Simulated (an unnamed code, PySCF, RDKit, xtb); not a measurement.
**Which structure has the formula GaSiNHO?**

Given the formula GaSiNHO (odd number of electrons) and nothing else, which arrangement of the atoms is the most stable in the gas at 1000 K, and what are its properties?

The funnel: GFN2-xTB relaxations, single points with a density functional, relaxations at PBE0-D3(BJ)/def2-SVP, harmonic vibrations, and a last energy at a higher level. All values are calculated.

6 further runs of the same task are left out: 6 set aside as unsound or not needed.

## 1. Possible bonding patterns

All bonding patterns within simple valence rules are listed by program: one Lewis structure each, at most two rings and one unusual centre or charged pair. O–O, O–halogen and N–halogen bonds and N–N–N chains are not drawn. That gives 75 candidates, of which 1 could not be built in three dimensions.

c023 [GaH][Si]1=NO1; c043 [O-]/[NH+]=[Si]\[Ga]; c046 [N]=[Si]1[O][GaH]1; c074 N=[Si][Ga+][O-]; c084 O=[Si]=[N][GaH]; c104 [N]1=[Si-][OH+][Ga]1; c121 [N]=[SiH][O][Ga]; c148 O[N@]1[Si][Ga]1; c156 [N]=[Si-](=O)[GaH+]; c157 [O][Ga]1[N]=[SiH]1; c171 [siH-]1[n]2[o+]1[Ga]2; c179 [NH]1O[Si][Ga]1; c189 [OH][Ga]1[N]=[Si]1; c214 [N]1[Si+]2[O][Ga@H-]12; c245 [N]1O[Si][GaH]1; c249 O=[Si][NH][Ga]; c275 [O]1[N@]2[SiH][Ga]12; c281 O[Si]1=[N][Ga]1; c293 O/[Si]=[N]\[Ga]; c311 O=[SiH][N][Ga]; c316 [O-][Ga+][N]=[SiH]; c359 N#[Si][O][GaH]; c413 O1[N@]2[GaH][Si]12; c414 O/[Si]=[N]/[Ga]; c420 O/N=[Si]/[Ga]; c422 [SiH][N@]1[O][Ga]1; c423 [GaH][N@]1O[Si]1; c431 [O-][N+]#[Si][GaH]; c435 [N]1[Si@@H]2[O][Ga]12; c454 [N-]1O[SiH][Ga+]1; c467 [O-][N+]1=[SiH][Ga]1; c468 [O][Ga]1[NH][Si]1; c472 [GaH][O+]1N=[Si-]1; c478 [N]=[SiH][Ga+][O-]; c480 O=N[SiH][Ga]; c494 N#[Si][Ga][OH]; c500 N=[Si]1[O][Ga]1; c506 [O-]/[NH+]=[Si]/[Ga]; c525 O/N=[Si]\[Ga]; c531 [O-][N@@H+]1[Si][Ga]1; and 34 more.

Candidates are built by distance geometry, with a force field where one applies, in up to four conformers (letters a to d). 10 starts with atoms placed at random are added, to find patterns that the rules miss.

## 2. First filter: tight binding

All 174 starts are relaxed the same way. One of them, c189a (enumerated, embedded by distance geometry), in full:

start.xyz reads:

```xyz
5
c189a
Ga    -0.859957     0.087318     0.061542
N      0.001837     1.785769    -0.391460
O     -1.791405    -1.270142    -1.091942
Si    -1.357511     2.290224    -1.065688
H     -1.102800    -1.400428    -1.701610
```

On the command line:

```sh
$ xtb start.xyz --gfn 2 --opt --uhf 1
```

Standard output (excerpt; [...] marks lines left out):

```text
* xtb version 6.7.1
[...]
          :  # basis functions                  29          :
[...]
          :  # electrons                        19          :
[...]
          :  Hamiltonian                  GFN2-xTB          :
[...]
          :  net charge                          0          :
          :  unpaired electrons                  1          :
[...]
   *** convergence criteria satisfied after 14 iterations ***
[...]
   *** GEOMETRY OPTIMIZATION CONVERGED AFTER 22 ITERATIONS ***
[...]
   *** convergence criteria satisfied after 3 iterations ***
[...]
         ::                     SUMMARY                     ::
         :::::::::::::::::::::::::::::::::::::::::::::::::::::
         :: total energy             -10.429140743184 Eh    ::
         :: gradient norm              0.000456942603 Eh/a0 ::
         :: HOMO-LUMO gap              2.524583260185 eV    ::
         ::.................................................::
         :: SCC energy               -10.497010447112 Eh    ::
         :: -> isotropic ES            0.054438846572 Eh    ::
         :: -> anisotropic ES          0.010234989293 Eh    ::
         :: -> anisotropic XC         -0.006903535029 Eh    ::
         :: -> dispersion             -0.003120133892 Eh    ::
         :: repulsion energy           0.067869703928 Eh    ::
         :: add. restraining           0.000000000000 Eh    ::
         :: total charge               0.000000000002 e     ::
         :::::::::::::::::::::::::::::::::::::::::::::::::::::
[...]
        10        1.0000           -0.3251349              -8.8474 (HOMO)
        11                         -0.2323582              -6.3228 (LUMO)
[...]
          | TOTAL ENERGY              -10.429140743184 Eh   |
          | GRADIENT NORM               0.000456942603 Eh/α |
          | HOMO-LUMO GAP               2.524583260185 eV   |
           -------------------------------------------------
[...]
```

## 3. What the search left

174 of the 174 relaxations converged; 118 ended on a minimum already found. 56 distinct structures remain, the lowest 22 here:

```
label             start         SMILES after     spin  energy (kcal/mol)           note
c500a             drawn        N=[Si][O][Ga]  doublet                0.0  bonds changed
 c038  random and drawn  [NH]1[Si][O][Ga]1 ‡  doublet                0.7               
c729b             drawn        N=[Si][O][Ga]  doublet                3.5               
c249a             drawn  [O][Si]1[NH][Ga]1 ‡  doublet               12.1               
c121b             drawn     [N]=[SiH][O][Ga]  doublet               17.1               
c311a             drawn       O=[SiH][N][Ga]  doublet               22.0               
c311b             drawn       O=[SiH][N][Ga]  doublet               22.0               
c857a             drawn  [N]1[SiH][O][Ga]1 ‡  doublet               24.6               
c435b             drawn  [N]1[SiH][O][Ga]1 ‡  doublet               24.6               
c435a             drawn  [N]1[SiH][O][Ga]1 ‡  doublet               24.6               
c720b             drawn      O=[Si]=[N][GaH]  doublet               29.3  bonds changed
c720c             drawn      O=[Si]=[N][GaH]  doublet               29.4  bonds changed
c084a             drawn      O=[Si]=[N][GaH]  doublet               29.7               
c948a             drawn         O[Si][N][Ga]  doublet               32.5  bonds changed
c046a             drawn    [N][Si][O][GaH] ‡  doublet               35.1  bonds changed
c414a             drawn      O/[Si]=[N]/[Ga]  doublet               35.5               
c790b             drawn     [OH][Ga][N]=[Si]  doublet               35.9               
c790a             drawn     [OH][Ga][N]=[Si]  doublet               35.9               
c189c             drawn     [OH][Ga][N]=[Si]  doublet               35.9  bonds changed
c525a             drawn       N#[Si][Ga][OH]  doublet               37.3  bonds changed
c494c             drawn       N#[Si][Ga][OH]  doublet               37.4               
c104a  drawn and random      O[Si]1=[N][Ga]1  doublet               37.5  bonds changed
```

‡ marks the bonded skeleton alone, with all bonds drawn single: no Lewis structure was assigned that passes a check against the bond lengths.

GFN2-xTB has no spin polarisation, so it can't rank spin states and is rough for open shells.

## 4. Second filter: single points

A choice of the minima (the low ones first, few conformers of a pattern, up to a cap) and the lowest that fell apart get a single point at r2SCAN-D4/def2-SVP on the tight-binding geometry, and one at HF/STO-3G for comparison. Within 30 kcal/mol but not screened, among others: c435a, c084a. The first, c500a:

input.yaml reads:

```yaml
crystal:
  periodic: [false, false, false]
  atoms:
    - {symbol: Ga, position_ang: [-2.661982, 2.511923, -1.855790]}
    - {symbol: "N", position_ang: [-0.607236, -1.122476, -0.729914]}
    - {symbol: O, position_ang: [-1.418630, 1.546613, -0.985970]}
    - {symbol: Si, position_ang: [-0.450772, 0.450212, -0.322427]}
    - {symbol: H, position_ang: [-0.009404, -1.819738, -0.314447]}
basis:
  gaussian: {orbitals: def2-SVP}
total_charge: 0
magnetization: {spin_polarized: true, initial_magnetization: 1}
hamiltonian: {xc: {name: r2SCAN}, dispersion: d4}
scf: {lower_state_search: "off"}
output: {orbitals: {seedname: orbitals}}
```

On the command line:

```sh
$ dft run input.yaml --threads 1 --pin off --max-ram 2610MiB --events-out events.jsonl --progress --plain --runs-dir runs
```

Standard output (excerpt; [...] marks lines left out):

```text
Warning: RAYON_NUM_THREADS=1 ignored (pool sized by the plan → 1); use --threads N
Functional definition: r2SCAN
  name "r2SCAN"
[...]
924 factors; their error is unknown
[...]
mean field -63794.55047211 eV, -2344.4064883508 hartree, gradient 4.9e-6 eV, S^2 0.758225; 0 other end points of the search recorded, 0 dependent functions left out
reference -63794.55048517 eV, -2344.4064888307 hartree; 31, 30 occupied and 52, 53 virtual orbitals, 924 factors
Total energy: -63794.58228441 eV, -2344.4076574313 hartree
Checks for a lower state left out: stability, starts, cluster_reference, orbital_swaps, neighbouring_geometries, increment
```

It took 2.2 s on 1 thread of Intel Xeon 6975P-C (Granite Rapids), shared host.

Relative energies in kcal/mol, each column from its lowest structure that stays in one piece:

```
label               SMILES     spin  GFN2-xTB  HF/STO-3G  r2SCAN-D4/def2-SVP
 c038  [NH]1[Si][O][Ga]1 ‡  doublet       0.7        8.4                 0.0
c500a        N=[Si][O][Ga]  doublet       0.0       12.7                 7.3
c729b        N=[Si][O][Ga]  doublet       3.5       35.5                16.0
c249a  [O][Si]1[NH][Ga]1 ‡  doublet      12.1       28.1                16.5
c857a  [N]1[SiH][O][Ga]1 ‡  doublet      24.6        7.0                35.5
c435b  [N]1[SiH][O][Ga]1 ‡  doublet      24.6        6.8                35.6
c311a       O=[SiH][N][Ga]  doublet      22.0        0.0                38.0
c311b       O=[SiH][N][Ga]  doublet      22.0        0.1                38.1
c121b     [N]=[SiH][O][Ga]  doublet      17.1       17.6                40.2
c720b      O=[Si]=[N][GaH]  doublet      29.3       90.6                56.9
c720c      O=[Si]=[N][GaH]  doublet      29.4       90.6                57.0
```

‡ marks the bonded skeleton alone, with all bonds drawn single: no Lewis structure was assigned that passes a check against the bond lengths.

Measured from c038, GFN2-xTB misplaces c720c by 28 kcal/mol against r2SCAN-D4/def2-SVP, so minima dropped on its energies alone could hide the lowest isomer.

## 5. A second chance for lost patterns

Some ordinary bonding patterns rearranged or fell apart under GFN2-xTB. Their starts are relaxed at r2SCAN-D4/def2-SVP instead (label ending in r). The first, c023ar:

input.yaml reads:

```yaml
crystal:
  periodic: [false, false, false]
  atoms:
    - {symbol: Ga, position_ang: [-2.001795, -1.006357, -2.100631]}
    - {symbol: "N", position_ang: [0.102641, 1.659726, -0.152488]}
    - {symbol: O, position_ang: [-1.306019, 1.625836, 0.188110]}
    - {symbol: Si, position_ang: [-0.840134, 0.571635, -0.926205]}
    - {symbol: H, position_ang: [-1.098658, -1.190824, -1.238934]}
basis:
  gaussian:
    orbitals: def2-SVP
magnetization:
  spin_polarized: true
  initial_magnetization: 1
hamiltonian:
  xc: {name: r2SCAN}
  dispersion: d4
relax:
  f_tol: 0.01
output:
  orbitals: {seedname: orbitals}
```

On the command line:

```sh
$ dft run input.yaml --threads 1 --pin off --max-ram 2610MiB --events-out events.jsonl --progress --plain --runs-dir runs
```

Standard output (excerpt; [...] marks lines left out):

```text
Warning: RAYON_NUM_THREADS=1 ignored (pool sized by the plan → 1); use --threads N
[...]
[... 2 set-up lines as earlier in the session ...]
[...]
924 factors; their error is unknown
[...]
mean field -63787.26131628 eV, -2344.1386168146 hartree, gradient 2.9e-5 eV, S^2 0.762032; 4 other end points of the search recorded, 0 dependent functions left out
[...]
reference -63787.26132751 eV, -2344.1386172274 hartree; 31, 30 occupied and 52, 53 virtual orbitals, 924 factors
[...]
Atom 0 at    -2.245800    -0.830772    -0.428023 Å, force    -0.000587    -0.002035     0.001180 eV/Å
Atom 1 at    -1.244411     0.907641     0.073147 Å, force     0.004158    -0.001967     0.002577 eV/Å
Atom 2 at    -1.220513     1.669204    -1.039967 Å, force    -0.003923     0.004710    -0.006414 eV/Å
Atom 3 at     0.238400     0.534972    -1.073949 Å, force     0.001269    -0.003057     0.005166 eV/Å
Atom 4 at    -0.671641    -0.621028    -1.761356 Å, force    -0.000917     0.002348    -0.002510 eV/Å
Dipole moment:    -0.222862    -0.440763    -0.001349 e Å
```

It took 2.6 min on 1 thread of Intel Xeon 6975P-C (Granite Rapids), shared host.

Energies at r2SCAN-D4/def2-SVP after that relaxation, from the lowest structure of the screen (which was not relaxed at this level):

```csv
label,SMILES,spin,energy (kcal/mol)
c023ar,[Ga][N@]1O[SiH]1,doublet,79.9
c275ar,[N]1[O][Ga][SiH]1 ‡,doublet,71.8
c413ar,O1[N@]2[GaH][Si]12,doublet,94.4
```

‡ marks the bonded skeleton alone, with all bonds drawn single: no Lewis structure was assigned that passes a check against the bond lengths.

## 6. Refinement at PBE0-D3(BJ)/def2-SVP

4 candidates are relaxed at PBE0-D3(BJ)/def2-SVP (chosen among the lowest in one piece). The first, c038:

input.yaml reads:

```yaml
crystal:
  periodic: [false, false, false]
  atoms:
    - {symbol: Ga, position_ang: [1.712228, -0.522140, -0.676818]}
    - {symbol: N, position_ang: [-0.046004, -1.144676, 0.633606]}
    - {symbol: O, position_ang: [0.000051, 0.140328, -1.616228]}
    - {symbol: Si, position_ang: [-0.998021, -0.404978, -0.531498]}
    - {symbol: H, position_ang: [-0.433404, -1.586253, 1.456268]}
basis:
  gaussian:
    orbitals: def2-SVP
magnetization:
  spin_polarized: true
  initial_magnetization: 1
hamiltonian:
  xc: {name: PBE0}
  dispersion: d3bj
relax:
  f_tol: 0.003
```

On the command line:

```sh
$ dft run input.yaml --threads 1 --pin off --max-ram 2610MiB --events-out events.jsonl --progress --plain --runs-dir runs
```

Standard output (excerpt; [...] marks lines left out):

```text
Warning: RAYON_NUM_THREADS=1 ignored (pool sized by the plan → 1); use --threads N
[...]
Functional definition: PBE0
  name "PBE0"
[...]
858 factors; integrals over basis functions are off by at most 3.5e-4 eV
[...]
mean field -63783.39367622 eV, -2343.9964836640 hartree, gradient 2.5e-5 eV, S^2 0.758191; 0 other end points of the search recorded, 0 dependent functions left out
[...]
Atom 0 at     1.496915    -0.598612    -0.516368 Å, force    -0.000457    -0.000053     0.000114 eV/Å
Atom 1 at    -0.046367    -1.097238     0.552484 Å, force     0.000679    -0.000249     0.000340 eV/Å
Atom 2 at     0.102355     0.128718    -1.607270 Å, force    -0.000329     0.000348    -0.000507 eV/Å
Atom 3 at    -1.109798    -0.364134    -0.590990 Å, force     0.000388     0.000210    -0.000466 eV/Å
Atom 4 at    -0.208256    -1.586453     1.427474 Å, force    -0.000281    -0.000256     0.000519 eV/Å
Dipole moment:     0.130889    -0.245637     0.412097 e Å
```

Wall time 29 s (1 thread of Intel Xeon 6975P-C (Granite Rapids), shared host).

Energy change by step (eV): 0.0000, -0.1118, -0.3144, -0.3427, -0.3612, -0.3615, -0.3617, -0.3617.

After the run. Bond lengths: Ga1–N2 1.942 Å, Ga1–O3 1.914 Å, N2–Si4 1.725 Å, O3–Si4 1.657 Å, N2–H5 1.015 Å. Angles: Ga1–N2–Si4 90.9°, N2–Ga1–O3 80.3°, Ga1–O3–Si4 94.0°, N2–Si4–O3 94.7°, Ga1–N2–H5 136.4°, Si4–N2–H5 132.7°.

## 7. Ranking at PBE0-D3(BJ)/def2-SVP

| label | spin | r2SCAN-D4/def2-SVP (kcal/mol) | PBE0-D3(BJ)/def2-SVP, relaxed (kcal/mol) | time | note |
| --- | --- | --- | --- | --- | --- |
| c038 | doublet | 0.0 | 0.0 | 29 s |  |
| c500a | doublet | 7.3 | 0.0 | 80 s | same minimum as c038 |
| c249a | doublet | 16.5 | 21.5 | 30 s | rearranged to O=[Si][NH][Ga] |
| c729b | doublet | 16.0 | 23.9 | 34 s |  |

c038: Bond lengths: Ga1–N2 1.942 Å, Ga1–O3 1.914 Å, N2–Si4 1.725 Å, O3–Si4 1.657 Å, N2–H5 1.015 Å. Angles: Ga1–N2–Si4 90.9°, N2–Ga1–O3 80.3°, Ga1–O3–Si4 94.0°, N2–Si4–O3 94.7°, Ga1–N2–H5 136.4°, Si4–N2–H5 132.7°.

c500a: Bond lengths: Ga1–N2 1.942 Å, Ga1–O3 1.914 Å, N2–Si4 1.725 Å, O3–Si4 1.657 Å, N2–H5 1.015 Å. Angles: Ga1–N2–Si4 90.9°, N2–Ga1–O3 80.3°, Ga1–O3–Si4 94.0°, N2–Si4–O3 94.7°, Ga1–N2–H5 136.4°, Si4–N2–H5 132.7°.

c249a: Bond lengths: Ga1–N2 1.922 Å, N2–Si4 1.716 Å, O3–Si4 1.545 Å, N2–H5 1.027 Å. Angles: Ga1–N2–Si4 129.1°, N2–Si4–O3 126.3°, Ga1–N2–H5 118.6°, Si4–N2–H5 112.3°.

c729b: Bond lengths: Ga1–O3 1.833 Å, N2–Si4 1.597 Å, O3–Si4 1.642 Å, N2–H5 1.019 Å. Angles: Ga1–O3–Si4 176.6°, N2–Si4–O3 135.9°, Si4–N2–H5 124.3°.

## 8. Harmonic analysis of the finalists

The lowest few in one piece go on as finalists. Harmonic vibrations at PBE0-D3(BJ)/def2-SVP test each finalist and give the zero-point energy and the thermal terms. The first, c038:

input.yaml reads:

```yaml
crystal:
  periodic: [false, false, false]
  atoms:
    - {symbol: Ga, position_ang: [1.496915, -0.598612, -0.516368]}
    - {symbol: N, position_ang: [-0.046367, -1.097238, 0.552484]}
    - {symbol: O, position_ang: [0.102355, 0.128718, -1.607270]}
    - {symbol: Si, position_ang: [-1.109798, -0.364134, -0.590990]}
    - {symbol: H, position_ang: [-0.208256, -1.586453, 1.427474]}
basis:
  gaussian: {orbitals: def2-SVP}
total_charge: 0
magnetization: {spin_polarized: true, initial_magnetization: 1}
hamiltonian: {xc: {name: PBE0}, dispersion: d3bj}
scf: {lower_state_search: off}
phonons: {}
```

On the command line:

```sh
$ dft run input.yaml --threads 1 --pin off --max-ram 2610MiB --events-out events.jsonl --progress --plain --runs-dir runs
```

Standard output (excerpt; [...] marks lines left out):

```text
Warning: RAYON_NUM_THREADS=1 ignored (pool sized by the plan → 1); use --threads N
[... 2 set-up lines as earlier in the session ...]
[...]
858 factors; integrals over basis functions are off by at most 3.2e-4 eV
[...]
mean field -63783.76124844 eV, -2344.0099916939 hartree, gradient 2.6e-6 eV, S^2 0.757610; 0 other end points of the search recorded, 0 dependent functions left out
[...]
Atom 3 at    -1.109798    -0.364134    -0.590990 Å, force     0.000513     0.000234    -0.000528 eV/Å
Atom 4 at    -0.208256    -1.586453     1.427474 Å, force    -0.000287    -0.000265     0.000535 eV/Å
Dipole moment:     0.130890    -0.245636     0.412096 e Å
Vibrations: 209.14 357.57 441.34 522.28 531.78 808.93 851.76 905.09 3652.24 cm⁻¹, zero-point energy 0.513303 eV
Checks for a lower state left out: stability, starts, cluster_reference, orbital_swaps, neighbouring_geometries, increment
```

It took 57 s on 1 thread of Intel Xeon 6975P-C (Granite Rapids), shared host.

## 9. Zero-point energy and free-energy terms

At 1000 K and 1 atm, ideal gas, rigid rotor and harmonic oscillator:

```csv
label,SMILES,spin,point group,lowest mode (cm⁻¹),zero-point (kcal/mol),G − E (kcal/mol)
c038,[NH]1[Si][O][Ga]1 ‡,doublet,Cs,209,11.8,-68.0
c249a,O=[Si][NH][Ga],doublet,Cs,78,11.3,-73.8
c729b,N=[Si][O][Ga],doublet,Cs,50,10.4,-77.7
```

‡ marks the bonded skeleton alone, with all bonds drawn single: no Lewis structure was assigned that passes a check against the bond lengths.

## 10. Energies at the top level

Each finalist gets a single point at CCSD(T)/def2-SVP.

c038, CCSD(T)/def2-SVP:

input.yaml reads:

```yaml
crystal:
  periodic: [false, false, false]
  atoms:
    - {symbol: Ga, position_ang: [1.496915, -0.598612, -0.516368]}
    - {symbol: "N", position_ang: [-0.046367, -1.097238, 0.552484]}
    - {symbol: O, position_ang: [0.102355, 0.128718, -1.607270]}
    - {symbol: Si, position_ang: [-1.109798, -0.364134, -0.590990]}
    - {symbol: H, position_ang: [-0.208256, -1.586453, 1.427474]}
basis:
  gaussian:
    orbitals: def2-SVP
magnetization:
  spin_polarized: true
  initial_magnetization: 1
correlation:
  method: ccsd_t
  frozen_orbitals: {"N": 1, O: 1, H: 0, Ga: 9, Si: 5}
scf:
  omitted_lower_state_checks: [cluster_reference]
```

On the command line:

```sh
$ dft run input.yaml --threads 1 --pin off --max-ram 2610MiB --events-out events.jsonl --progress --plain --runs-dir runs
```

Standard output (excerpt; [...] marks lines left out):

```text
Warning: RAYON_NUM_THREADS=1 ignored (pool sized by the plan → 1); use --threads N
Functional definition: HF
  name "HF"
[...]
806 factors; integrals over basis functions are off by at most 5.1e-4 eV
[...]
mean field -63720.04909727 eV, -2341.6686133242 hartree, gradient 1.8e-6 eV, S^2 0.774190; 4 other end points of the search recorded, 0 dependent functions left out
16 core orbitals not correlated: weight in the atoms' cores, before any rotation towards them, 1.000 or more for the frozen orbitals, at most 0.000 for the correlated occupied ones
reference -63720.04909727 eV, -2341.6686133242 hartree; 15, 14 occupied and 52, 53 virtual orbitals, 806 factors
second order -16.93032444 eV of doubles, -0.00000000 eV of singles
cycle   1  -16.24563627 eV  change    6.8e-1 eV  update   1.5e-1
[...]
cycle  12  -17.07915220 eV  change   -6.1e-6 eV  update   3.3e-5
perturbative correction -0.69256013 eV, -0.0254511153 hartree
Total energy: -63737.82080960 eV, -2342.3217117062 hartree
Checks for a lower state left out: cluster_reference
```

Wall time 13 s (1 thread of Intel Xeon 6975P-C (Granite Rapids), shared host).

## 11. c038 at MP2/def2-TZVPP

input.yaml reads:

```yaml
crystal:
  periodic: [false, false, false]
  atoms:
    - symbol: Ga
      position_ang: [1.496915, -0.598612, -0.516368]
    - symbol: "N"
      position_ang: [-0.046367, -1.097238, 0.552484]
    - symbol: O
      position_ang: [0.102355, 0.128718, -1.607270]
    - symbol: Si
      position_ang: [-1.109798, -0.364134, -0.590990]
    - symbol: H
      position_ang: [-0.208256, -1.586453, 1.427474]
basis:
  gaussian:
    orbitals: def2-TZVPP
magnetization:
  spin_polarized: true
  initial_magnetization: 1
correlation:
  method: mp2
  frozen_orbitals: {"N": 1, O: 1, H: 0, Ga: 9, Si: 5}
```

On the command line:

```sh
$ dft run input.yaml --threads 1 --pin off --max-ram 2610MiB --events-out events.jsonl --progress --plain --runs-dir runs
```

Standard output (excerpt; [...] marks lines left out):

```text
Warning: RAYON_NUM_THREADS=1 ignored (pool sized by the plan → 1); use --threads N
[... 2 set-up lines as earlier in the session ...]
[...]
1047 factors; integrals over basis functions are off by at most 8.6e-4 eV
[...]
mean field -63734.28312603 eV, -2342.1917042331 hartree, gradient 1.4e-6 eV, S^2 0.775755; 5 other end points of the search recorded, 0 dependent functions left out
16 core orbitals not correlated: weight in the atoms' cores, before any rotation towards them, 1.000 or more for the frozen orbitals, at most 0.000 for the correlated occupied ones
reference -63734.28312603 eV, -2342.1917042331 hartree; 15, 14 occupied and 135, 136 virtual orbitals, 1047 factors
second order -20.21150575 eV of doubles, -0.00000000 eV of singles
Total energy: -63754.49463178 eV, -2342.9344633695 hartree
```

Run time: 16 s. Hardware: 1 thread of Intel Xeon 6975P-C (Granite Rapids), shared host.

[end of part 1 of 2]
